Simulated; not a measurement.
# Monolayer NiSe2 (1H type, a generated structure): simulated STM

The task: relax monolayer NiSe2 (1H type, a generated structure) and compute the vacuum tail of its states by energy, as an STM tip samples it.

Computed with an electronic-structure code (DFT PBE+D3(BJ), scalar-relativistic, plane waves, PAW, unless a step's input says otherwise).

## 1. The starting structure

The structure is hexagonal, space group P-6m2 (No. 187). Conventional cell: a = 3.170 Å, b = 3.170 Å, c = 20.976 Å, α = 90.00°, β = 90.00°, γ = 120.00°. Ni (site symmetry -6m2) is surrounded by 6 Se at 2.36 Å. Around Se (site symmetry 3m) lie 3 Ni at 2.36 Å.

Structure file:

```cif
data_structure
_symmetry_space_group_name_H-M 'P 1'
_symmetry_Int_Tables_number 1
_cell_length_a 3.1703
_cell_length_b 3.1703
_cell_length_c 20.9763
_cell_angle_alpha 90.000
_cell_angle_beta 90.000
_cell_angle_gamma 120.000
_cell_volume 182.58
loop_
_atom_site_label
_atom_site_type_symbol
_atom_site_fract_x
_atom_site_fract_y
_atom_site_fract_z
_atom_site_occupancy
Ni1 Ni 0.00000 0.00000 0.50000 1
Se1 Se 0.33333 0.66667 0.57095 1
Se2 Se 0.33333 0.66667 0.42905 1
```

Free-standing sheet.

## 2. Relaxing the sheet and its cell in the plane

Contents of input.yaml:

```yaml
crystal:
  lattice:
    - [3.17030144, 0.0, 0.0]
    - [-1.58515072, 2.74556158, 0.0]
    - [0.0, 0.0, 20.9763478735]
  atoms:
    - { symbol: Ni, position: [0.0, 0.0, 0.5], spin: 2.0 }
    - { symbol: Se, position: [0.33333333, 0.66666667, 0.5709453307] }
    - { symbol: Se, position: [0.33333333, 0.66666667, 0.4290546693] }
basis:
  ecutwfc: 420
  fft_grid_basis: typed
kpoints:
  mp_grid: { grid: [12, 12, 1] }
hamiltonian:
  xc: pbe
  dispersion: d3bj
scf:
  occupations: { method: gaussian, width: 0.05 }
output:
  forces: true
  eigenvalues: true
  populations: true
  stress: true
efield:
  axis: 3
  dipole_correction: true
  ramp_width: 0.04
magnetization:
  spin_polarized: true
relax:
  adjacent_minimum: "off"
  f_tol: 0.02
  max_steps: 60
  cell: { fix: [c, alpha, beta], stress_tol: 0.05 }
```

Launch:

```bash
> dft run input.yaml --threads 1 --pin off --max-ram 2211MiB --backend cpu --events-out ev --progress --plain --runs-dir out
```

Log:

```text
Warning: RAYON_NUM_THREADS=1 ignored (pool sized by the plan → 1); use --threads N
Engine: dft, x86_64-unknown-linux-gnu
Pseudopotentials: kind: paw
Pseudopotential: Ni, paw, valence charge 18, recommended cutoff 420 eV (normal), Ni.paw
Pseudopotential: Se, paw, valence charge 16, recommended cutoff 420 eV (normal), Se.paw
Functional definition: PBE
  parameter kappa = 0.804
  parameter beta = 0.06672455060314922
  exchange = pbe_x(kappa = kappa, mu = beta*pi^2/3)
  correlation = pbe_c(beta = beta)
Crystal: 3 atoms, lattice volume = 182.584 Å³
Basis set: ecut = 420 eV, 3539 PW (Γ), exchange–correlation on 48×48×288 points (8 copies of the dense FFT grid, shifted against one another)
Bands: 32, of which v1, the nominal top of the filled ones, is band 25 counted from 1 (24 counted from 0)
Symmetry: 6 space group operations
k-points: 19 of 144 (time reversal used)
Non-local potential: Ni, projectors of the file, l = 0: 3, l = 1: 2, l = 2: 3, l = 3: 1
Non-local potential: Se, projectors of the file, l = 0: 2, l = 1: 2, l = 2: 3, l = 3: 1
PAW form: soft (Blöchl's): semilocal exchange-correlation on the pseudo side does not see the compensation charge
PAW one-centre angular grid: Ni, 590 points (default); XC on 64 Gauss nodes
PAW one-centre angular grid: Se, 590 points (default); XC on 64 Gauss nodes
Initial density: superposition of atomic densities (neutral atoms: chi_scale 0, normalization atom)
Starting moments: Σ|m| = 2 μB on 1 of 3 sites
Initial wavefunctions: pseudopotential atomic-orbital guess
Functional: x = pbe(κ = 0.804, μ = 0.2195149727645171), c = pbe(β = 0.06672455060314922)
iter 1 solved again at ethr=1.05e-3 eV; its pass at ethr=3.10e-3 eV (dr2=5.23e-1 eV) is discarded
SCF iter   1: F=—  HF=-16776.606721 eV  |F-HF|=—  |Δ(HF+E_count)|=         —  Δρ=2.61e-2 (↑2.61e-2 ↓2.40e-2)  dr2=5.74e-1  dr2_m=8.45e-1  M=1.241 μB ∫|m|=1.377 μB  β_m=0.79  ethr=1.05e-3  p=0.000 e·Å  D=7.59e-14 V/Å  ΔV_dip=-0.00 eV  dr2_dipole=8.44e-11  V_vac-E_F(+/−)=5.36/5.36 eV  ⟨swp⟩=1.5  Hψ=7767  notcnv=0
Mixer restart at iter 1: flushing history
efield: sawtooth ramp at fractional position 0.9800 (placed from the atoms, in the widest stretch of the axis that holds none; the zero of the levels goes with the place), width 0.0400; the density the first Hamiltonian is built on has a dipole p = 0.000 e·Å; the dipole correction subtracts the counter field D = 7.59e-14 V/Å, which shifts the + side's vacuum level by -0.00 eV against the − side's; the planar-averaged density in the ramp window peaks in size at 2.2e-5 e/Å³
preconditioner: auto → LDOS  [metal: Δε(μ)=0.044 eV  Ē_g=10.399 eV  σ=0.050 eV  W_gap=0.46  n_scr=14 (ndim 8)  ℏωp=12.9 eV  f_vac=0.689  D(μ)=2.41/eV (n_scr^D=10)]
spin=Collinear: LDOS preconditioning applied to the charge; magnetization (m = ρ↑ − ρ↓) channel mixes plain (no charge-response kernel on spin).
SCF iter   2: F=—  HF=-16777.112113 eV  |F-HF|=—  |Δ(HF+E_count)|=   5.05e-1  Δρ=1.21e-2 (↑1.12e-2 ↓1.21e-2)  dr2=1.14e-1  dr2_m=1.44e-1  M=1.163 μB ∫|m|=1.303 μB  β_m=1.00  ethr=1.05e-3  p=0.000 e·Å  D=2.82e-6 V/Å  ΔV_dip=-0.00 eV  dr2_dipole=2.52e-11  V_vac-E_F(+/−)=5.05/5.05 eV  ⟨swp⟩=3.8  Hψ=2267  notcnv=0  defer=17  κ⁻¹=1.0e0(r=1)
SCF iter   3: F=—  HF=-16778.247329 eV  |F-HF|=—  |Δ(HF+E_count)|=         —  Δρ=2.98e-2 (↑2.98e-2 ↓1.53e-2)  dr2=3.96e-1  dr2_m=8.13e-1  M=0.562 μB ∫|m|=0.681 μB  β_m=1.00  ethr=2.29e-4  p=0.000 e·Å  D=3.44e-6 V/Å  ΔV_dip=-0.00 eV  dr2_dipole=1.58e-10  V_vac-E_F(+/−)=4.55/4.55 eV  ⟨swp⟩=3.1  Hψ=2484  notcnv=0  defer=83  κ⁻¹=1.0e0(r=1)
SCF iter   4: F=—  HF=-16778.830887 eV  |F-HF|=—  |Δ(HF+E_count)|=   5.84e-1  Δρ=1.40e-2 (↑7.42e-3 ↓1.40e-2)  dr2=6.42e-1  dr2_m=1.53e-1  M=0.246 μB ∫|m|=0.306 μB  β_m=0.30  ethr=1.00e-4  p=0.000 e·Å  D=4.20e-6 V/Å  ΔV_dip=-0.00 eV  dr2_dipole=1.95e-9  V_vac-E_F(+/−)=5.03/5.03 eV  ⟨swp⟩=3.4  Hψ=2888  notcnv=0  defer=84  κ⁻¹=1.0e0(r=1)
[... 29 lines left out ...]
[... 116 lines left out ...]
relax step  10: F+E_penalty+E_count = -16778.92161257 eV  Δ(F+E_penalty+E_count) = -3.752e-3 eV  max|allowed force component| = 1.633e-2 eV/Å  Δτ_max = 0.0000 Å  P = +0.041 GPa  Ω = 211.741 Å³  fix = [c, alpha, beta]  reactions: c -0.036 GPa  stress off target by 8.03e-2 GPa on what of the cell is left free  SCF on the basis re-selected at this cell (its energy is not comparable with the rows above)  (17 SCF iters)
[... 43 lines left out ...]
relax step  12: F+E_penalty+E_count = -16778.92200282 eV  Δ(F+E_penalty+E_count) = -3.452e-5 eV  max|allowed force component| = 6.378e-3 eV/Å  Δτ_max = 0.0000 Å  P = +0.019 GPa  Ω = 212.772 Å³  fix = [c, alpha, beta]  reactions: c +0.010 GPa  stress off target by 2.37e-2 GPa on what of the cell is left free  SCF on the basis re-selected at this cell (its energy is not comparable with the rows above)  (14 SCF iters)
[... 1 line left out ...]
SCF converged after 14 iterations
Stability not checked: this state was not tested for a lower state beside it, because the mixer in use, unlike msr1, does not test its closes by its own steps (another_mixer; see scf.mixing.algorithm and scf.lower_state_search)
an eigenvalue changed by more than its tolerance at an iteration that met the thresholds in force, so the SCF went on 2 times, its first undamped step at iteration 13: the last check found none over its tolerance
Magnetization: 0.0000 μB (25.0000 up, 25.0000 down)
Absolute magnetization: 0.0000 μB (∫|ρ↑−ρ↓|, with the PAW one-centre terms)
Spin contamination: 0.0000 ħ² per cell (⟨S²⟩ above its minimum at these occupations)
Per-site moments (μB) at R_I (Å): [(2.366709552426957e-10, 0.9869632738152944), (6.28325419773153e-11, 0.9869632738152944), (6.756154301557448e-11, 0.9869632769483921)]
Free energy (F): -16778.922003 eV
Harris-Foulkes:  -16778.922003 eV  (|F-HF|=1.42e-10)
Internal energy: -16778.919899 eV  (E = F + TS)
E sigma→0 (E₀):  -16778.920951 eV
Entropy (-TS):   -0.002103 eV (-0.701 meV/atom)
Fermi energy:    -0.303006 eV
Dipole field:    D = -0.000000 V/Å  (p = -0.000000 e·Å, saw-weighted, corrected)
Work function:   Φ+ = 4.5319 eV   Φ− = 4.5319 eV
Levels:          The Fermi level and band energies are counted from a zero that moves with the ramp; work functions are not
--- Per-component energies (eV) ---
  E_band       = -1686.998448
  E_kinetic    = 518.681870
  E_local      = -59467.894757  (includes V_loc(G=0)·N_el)
  E_nonlocal   = -550.728644
  E_hartree    = 29105.756274
  E_xc         = -292.221139
  E_vxc        = -304.414342  (∫ρ·V_xc dr)
  E_paw        = -5456.042437  (= ΣΔE_a)
  E_vpaw       = -94.154463  (= ΣTr[D̂ρ^β])
  E_aug_tail   = -0.000624  (compensation charges beyond the density's cutoff)
  E_efield     = 0.000000  (sawtooth field / dipole correction)
  E_vefield    = 0.000000  (∫n·V_field dr)
  E_ewald      = 19364.345581
  E_disp       = -0.816024  (pairwise vdW)
  E_smearing   = -0.002103  (= −TS)
  E_closure    = -0.000000  (closes the sum)
  Σ components = -16778.922003   (vs F -16778.922003, Δ=0.00e0)
--- Forces (eV/Å), atoms counted from 1 ---
  atom   1  Ni     0.00000000     0.00000000    -0.00000004
  atom   2  Se     0.00000000     0.00000000     0.00637766
  atom   3  Se    -0.00000000     0.00000000    -0.00637760
  max |Σ_I F_I| component: 2.21e-8 eV/Å
--- Stress (GPa, compression-positive) ---
        0.023735      -0.000000       0.000000
        0.000000       0.023735       0.000000
        0.000000       0.000000       0.010188
  P = ⅓ Tr σ = 0.0192 GPa (0.192 kbar)
--- Band table (eV; the first three rows and the last of 38) ---
[... 4 lines left out ...]
--- Relaxed structure (10 steps of the walk, 9 accepted, 2 SCFs on fresh bases) ---
  F+E_penalty+E_count = -16778.92200282 eV   max|allowed force component| = 6.378e-3 eV/Å   (the final SCF, on the basis selected at the relaxed cell)
  cell:  # Å, volume = 212.7717 Å³
    - [3.422367712834331, 4.59207758395168e-33, -1.8386409122440025e-81]
    - [-1.7111838564171655, 2.963857380406177, 1.5281837965943143e-80]
    - [-1.2165395673747518e-80, 1.097309801981143e-79, 20.9763478735]
  atoms:
    - { symbol: Ni, position: [3.7007434460156483e-17, 3.289549691794625e-17, 0.5000000002140318] }
    - { symbol: Se, position: [0.3333333333333334, 0.6666666666666667, 0.5643231867815024] }
    - { symbol: Se, position: [0.3333333333333334, 0.6666666666666667, 0.43567681300446554] }
--- Löwdin populations: 3 sites ---
  site symbol       q [e]    m [muB]
     0     Ni     17.3910     0.0000
     1     Se     16.1668     0.0000
     2     Se     16.1668     0.0000
  spilling = 0.005510 (of n_electrons = 50.000000)
```

It took 2.9 min on 1 thread of AMD EPYC 9R45 (Zen 5), shared host; peak memory 0.64 GiB.

Step by step:

| step | E - E(step 1) (eV/cell) | largest force component (eV/Å) |
| --- | --- | --- |
| 1 | 0.0000 | 0.4962 |
| 2 | -0.0800 | 0.0815 |
| 3 | -0.0880 | 0.0322 |
| 4 | -0.0923 | 0.0644 |
| 5 | -0.0877 | 0.2633 |
| 6 | -0.0977 | 0.1179 |
| 7 | -0.1122 | 0.0522 |
| 8 | -0.1122 | 0.0453 |
| 9 | -0.1125 | 0.0146 |
| 10 | -0.1163 | 0.0163 |
| 11 | -0.1166 | 0.0064 |
| 12 | -0.1167 | 0.0064 |

Step 1 is the start. Steps 10, 12 each repeat the geometry before them on a plane-wave basis chosen anew, so the energy can jump there without any move. Step 5 was tried and not accepted.


|  | before | after | change |
| --- | --- | --- | --- |
| a (Å) | 3.170 | 3.422 | +8.0 % |
| b (Å) | 3.170 | 3.422 | +8.0 % |
| γ (°) | 120.00 | 120.00 | -0.0 % |
| thickness between outer atoms (Å) | 2.976 | 2.699 | -9.3 % |

A dipole layer in the vacuum cancels the field that periodic copies would set up if the slab's two faces differ.

From the log: work function 4.53 eV.

## 3. The cell for the images

Clean surface before relaxation. Its planes from the bottom up:

| plane | atoms per cell | height over the lowest (Å) |
| --- | --- | --- |
| 1 | Se | 0.00 |
| 2 | Ni | 1.35 |
| 3 | Se | 2.70 |

## 4. Relaxing the atoms

Contents of input.yaml:

```yaml
crystal:
  lattice:
    - [3.4223677128, 0.0, 0.0]
    - [-1.7111838564, 2.9638573804, 0.0]
    - [0.0, 0.0, 20.698531089]
  atoms:
    - { symbol: Ni, position: [0.0, 0.0, 0.5000000003] }
    - { symbol: Se, position: [0.3333333333, 0.6666666667, 0.5651865361] }
    - { symbol: Se, position: [0.3333333333, 0.6666666667, 0.4348134639] }
basis:
  ecutwfc: 420
  fft_grid_basis: typed
kpoints:
  mp_grid: { grid: [9, 9, 1] }
hamiltonian:
  xc: pbe
  dispersion: d3bj
scf:
  occupations: { method: gaussian, width: 0.05 }
output:
  forces: true
  eigenvalues: true
efield:
  axis: 3
  dipole_correction: true
  ramp_width: 0.04
relax:
  adjacent_minimum: "off"
  f_tol: 0.04
  max_steps: 40
```

Launch:

```bash
> dft run input.yaml --threads 1 --pin off --max-ram 2211MiB --backend cpu --events-out ev --progress --plain --runs-dir out
```

Log, cut to the lines that bear on the results:

```text
Warning: RAYON_NUM_THREADS=1 ignored (pool sized by the plan → 1); use --threads N
[...]
[... 4 set-up lines as earlier in the session ...]
[...]
Crystal: 3 atoms, lattice volume = 209.954 Å³
Basis set: ecut = 420 eV, 4101 PW (Γ), exchange–correlation on 48×48×288 points (8 copies of the dense FFT grid, shifted against one another)
Bands: 30, of which v1, the nominal top of the filled ones, is band 25 counted from 1 (24 counted from 0)
[... 1 set-up line as earlier in the session ...]
k-points: 12 of 81 (time reversal used)
[...]
E sigma→0 (E₀):  -16778.900541 eV
Entropy (-TS):   -0.006395 eV (-2.132 meV/atom)
Fermi energy:    -0.215452 eV
Dipole field:    D = 0.000000 V/Å  (p = 0.000000 e·Å, saw-weighted, corrected)
Work function:   Φ+ = 4.4946 eV   Φ− = 4.4946 eV
Levels:          The Fermi level and band energies are counted from a zero that moves with the ramp; work functions are not
[...]
--- Forces (eV/Å), atoms counted from 1 ---
  atom   1  Ni     0.00000000     0.00000000     0.00000042
  atom   2  Se     0.00000000    -0.00000000    -0.01824807
  atom   3  Se     0.00000000    -0.00000000     0.01824758
[...]
--- Band table (eV; the first three rows and the last of 12) ---
[...]
--- Relaxed structure (2 steps of the walk, 2 accepted, 0 SCFs on fresh bases) ---
  F+E_penalty+E_count = -16778.90373893 eV   max|allowed force component| = 1.825e-2 eV/Å
  atoms:
    - { symbol: Ni, position: [-2.9487448690135986e-25, -2.878356048863495e-17, 0.49999999801810324] }
    - { symbol: Se, position: [0.3333333333333333, 0.6666666666666666, 0.5650278306247125] }
    - { symbol: Se, position: [0.3333333333333333, 0.6666666666666666, 0.43497217165718427] }
```

It took 6.5 s on 1 thread of AMD EPYC 9R45 (Zen 5), shared host; peak memory 0.49 GiB.

The steps of the relaxation:

| step | energy from step 1 (eV/cell) | largest force component (eV/Å) |
| --- | --- | --- |
| 1 | 0.0000 | 0.0502 |
| 2 | -0.0002 | 0.0182 |

Step 1 is the start.

Read from this run: work function 4.49 eV.

[end of part 1 of 2]
